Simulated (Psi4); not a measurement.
# BSiH4O2F (SMILES OB(F)O[SiH3]) at HSE06/6-31G(d) (spherical functions)

Aim: the vertical ionisation energy of BSiH4O2F at HSE06/6-31G* (spherical functions), from 2 runs. 

The calculation is run with Psi4 1.11.

1 further run of the same task is left out (it didn't finish).

### 1 The system as given

The species is BSiH4O2F (9 atoms), meant as a singlet with charge 0. As SMILES, `OB(F)O[SiH3]`. The coordinates come from a PBE0-D4/def2-TZVP relaxation. This is one conformer, not always the lowest.

Bond lengths: O1–B2 1.359 Å, B2–F3 1.334 Å, B2–O4 1.348 Å, O4–Si5 1.655 Å, O1–H6 0.960 Å, Si5–H7 1.480 Å, Si5–H8 1.484 Å, Si5–H9 1.484 Å. Some angles: O1–B2–F3 120.0°, O1–B2–O4 121.1°, F3–B2–O4 118.9°, B2–O4–Si5 131.9°, B2–O1–H6 113.4°, O4–Si5–H7 106.4°, O4–Si5–H8 110.2°, O4–Si5–H9 110.2°, H7–Si5–H8 110.1°, H7–Si5–H9 110.1°.

### 2 Energy and forces at HSE06/6-31G(d) (spherical functions)

calc.dat reads:

```
memory 2200 MB

molecule {
  O
  B 1 1.359197
  F 2 1.334449 1 120.04275
  O 2 1.34756 3 118.87028 1 179.99096
  Si 4 1.654927 2 131.9216 3 179.99385
  H 1 0.95988 2 113.38885 3 -0.01857
  H 5 1.480479 4 106.41385 2 -179.93199
  H 5 1.483561 7 110.07506 4 119.35462
  H 5 1.483596 7 110.07877 8 121.28219
  symmetry c1
  no_reorient
  no_com
}

set puream true
set e_convergence 1e-09
set d_convergence 1e-08
set scf_type pk
set dft_radial_points 99
set dft_spherical_points 590

result = gradient("hse06/6-31G*")
print_variables()
```

Run with:

```bash
psi4 -i calc.dat -o calc.out -n 1
```

calc.out, shortened:

```text
[...]
  Running in c1 symmetry.
[...]
  Nuclear repulsion =  222.106215647762497
[...]
  Multiplicity = 1
[...]
  Nalpha       = 24
  Nbeta        = 24
[...]
    Number of basis functions: 82
[...]
   @RKS iter   1:  -566.58429048691039   -4.13750e-01   9.93602e-03 DIIS/ADIIS
[...]
   @RKS iter  11:  -566.83236644661417   -6.48015e-12   4.67737e-09 DIIS
[...]
    Orbital Energies [Eh]
    ---------------------
    Doubly Occupied:
       1A    -66.259395     2A    -24.757535     3A    -19.226638
       4A    -19.214445     5A     -6.857505     6A     -5.335687
       7A     -3.670557     8A     -3.667746     9A     -3.667718
      10A     -1.213768    11A     -1.054434    12A     -1.021345
      13A     -0.601485    14A     -0.565700    15A     -0.525644
      16A     -0.475143    17A     -0.459473    18A     -0.423965
      19A     -0.394030    20A     -0.386877    21A     -0.367094
      22A     -0.350494    23A     -0.323764    24A     -0.316139
[...]
  @RKS Final Energy:  -566.83236644661417
   => Energetics <=
    Nuclear Repulsion Energy =            222.1062156477624967
    One-Electron Energy =               -1225.7744672916333002
    Two-Electron Energy =                 478.4253217353580112
    DFT Exchange-Correlation Energy =     -41.5894365381013884
    Empirical Dispersion Energy =           0.0000000000000000
    VV10 Nonlocal Energy =                  0.0000000000000000
    Total Energy =                       -566.8323664466141736
[...]
 Multipole Moments:
 ------------------------------------------------------------------------------------
     Multipole            Electronic (a.u.)      Nuclear  (a.u.)        Total (a.u.)
 ------------------------------------------------------------------------------------
 L = 1.  Multiply by 2.5417464519 to convert [e a0] to [Debye]
 Dipole X            :          0.0002436            0.0000856            0.0003292
 Dipole Y            :         -7.7715738            7.6924660           -0.0791078
 Dipole Z            :          1.6050339           -2.1382136           -0.5331797
 Magnitude           :                                                    0.5390164
[...]
  -Total Gradient:
     Atom            X                  Y                   Z
    ------   -----------------  -----------------  -----------------
       1       -0.000007986370    -0.006138337191     0.001166634117
       2        0.000017893938     0.001702965444     0.001365401079
       3       -0.000006675853     0.002222876098    -0.001172035084
       4       -0.000008457042     0.005095750037    -0.005219836076
       5       -0.000003942361    -0.003577924153     0.002830590637
       6        0.000002105843     0.004552938825     0.000344630458
       7       -0.000002755525    -0.001269432509    -0.000708708652
       8        0.001037467271    -0.001331828016     0.000692941436
       9       -0.001027699088    -0.001328006743     0.000684722186
[...]
```

Wall time 48 s (1 thread of AMD EPYC 7R43 (Zen 3), shared host); peak memory 1.3 GiB.

### 3 The doublet cation: the energy at UHSE06/6-31G(d) (spherical functions)

bfh4o2si.xyz reads:

```xyz
9
BFH4O2Si
O     -1.614100     0.556700     0.394000
B     -0.395400     1.157100     0.352700
F     -0.277300     2.450800     0.657900
O      0.708900     0.466900     0.006200
Si     0.934200    -1.114900    -0.425000
H     -2.322500     1.149900     0.654100
H      2.381900    -1.273900    -0.690900
H      0.154500    -1.427600    -1.647800
H      0.518200    -2.011000     0.681800
```

bfh4o2si_ase.py reads:

```python
import numpy as np
from ase.calculators.psi4 import Psi4
from ase.io import read

atoms = read('bfh4o2si.xyz')
calc = Psi4(atoms=atoms, method='hse06', basis='6-31G*', memory='2200MB', num_threads=1, charge=1, multiplicity=2, label='calc', reference='uks')
calc.psi4.set_options({'puream': True, 'e_convergence': 1e-09, 'd_convergence': 1e-08, 'scf_type': 'pk', 'dft_radial_points': 99, 'dft_spherical_points': 590, 'maxiter': 100})
atoms.calc = calc

print(f'energy: {atoms.get_potential_energy():.6f} eV')
```

Run with:

```bash
python bfh4o2si_ase.py
```

calc.dat, shortened:

```text
[...]
  Running in c1 symmetry.
[...]
  Nuclear repulsion =  222.106225101530924
[...]
  Multiplicity = 2
[...]
  Nalpha       = 24
  Nbeta        = 23
[...]
    Number of basis functions: 82
[...]
   @UKS iter   1:  -566.16532397111735    5.21693e-03   9.54057e-03 ADIIS/DIIS
[...]
   @UKS iter  18:  -566.41804813390456   -5.00222e-12   8.01284e-09 DIIS
[...]
   @S^2 Observed:                7.610308413E-01
[...]
    Orbital Energies [Eh]
    ---------------------
    Alpha Occupied:
       1A    -66.506230     2A    -24.954881     3A    -19.524132
       4A    -19.477992     5A     -7.093474     6A     -5.585354
       7A     -3.920319     8A     -3.918928     9A     -3.915153
      10A     -1.410236    11A     -1.328363    12A     -1.286886
      13A     -0.862993    14A     -0.807650    15A     -0.734799
      16A     -0.723391    17A     -0.714845    18A     -0.655720
      19A     -0.636863    20A     -0.633274    21A     -0.599908
      22A     -0.592304    23A     -0.584144    24A     -0.562407
    Alpha Virtual:
      25A     -0.211430    26A     -0.166789    27A     -0.142780
[...]
  @UKS Final Energy:  -566.41804813390456
   => Energetics <=
    Nuclear Repulsion Energy =            222.1062251015309243
    One-Electron Energy =               -1214.2151399039787520
    Two-Electron Energy =                 466.9711844524428557
    DFT Exchange-Correlation Energy =     -41.2803177838996760
    Empirical Dispersion Energy =           0.0000000000000000
    VV10 Nonlocal Energy =                  0.0000000000000000
    Total Energy =                       -566.4180481339045627
[...]
 Multipole Moments:
 ------------------------------------------------------------------------------------
     Multipole            Electronic (a.u.)      Nuclear  (a.u.)        Total (a.u.)
 ------------------------------------------------------------------------------------
 L = 1.  Multiply by 2.5417464519 to convert [e a0] to [Debye]
 Dipole X            :         -1.5507615            1.2854045           -0.2653570
 Dipole Y            :          5.8978238           -7.5942871           -1.6964633
 Dipole Z            :          1.7186239           -2.1025089           -0.3838850
 Magnitude           :                                                    1.7594800
[...]
```

On the terminal:

```text
energy: -15413.020159 eV
```

It took 74 s on 1 thread of AMD EPYC 7R43 (Zen 3), shared host; peak memory 1.3 GiB.

### 4 Summary of results

At HSE06/6-31G* (spherical functions):

```
                                          quantity          value
                    singlet BSiH4O2F: total energy  -566.83237 Eh
                   singlet BSiH4O2F: dipole moment         1.37 D
                     singlet BSiH4O2F: HOMO energy       -8.60 eV
                     singlet BSiH4O2F: LUMO energy        0.18 eV
                   singlet BSiH4O2F: HOMO–LUMO gap        8.78 eV
        singlet BSiH4O2F: largest force on an atom     0.375 eV/Å
                      doublet cation: total energy  -566.41805 Eh
doublet cation: HOMO energy (highest over α and β)      -15.00 eV
 doublet cation: LUMO energy (lowest over α and β)      -13.93 eV
                              doublet cation: ⟨S²⟩          0.761
vertical ionisation energy (to the doublet cation)      11.274 eV
```

**Reading.** The vertical ionisation energy comes to 11.27 eV (1088 kJ/mol). The largest force (singlet BSiH4O2F) is 0.38 eV/Å: the shape isn't a stationary point for this species at this level. −ε(HOMO) before ionisation, 8.60 eV, is 2.67 eV below this ionisation energy.
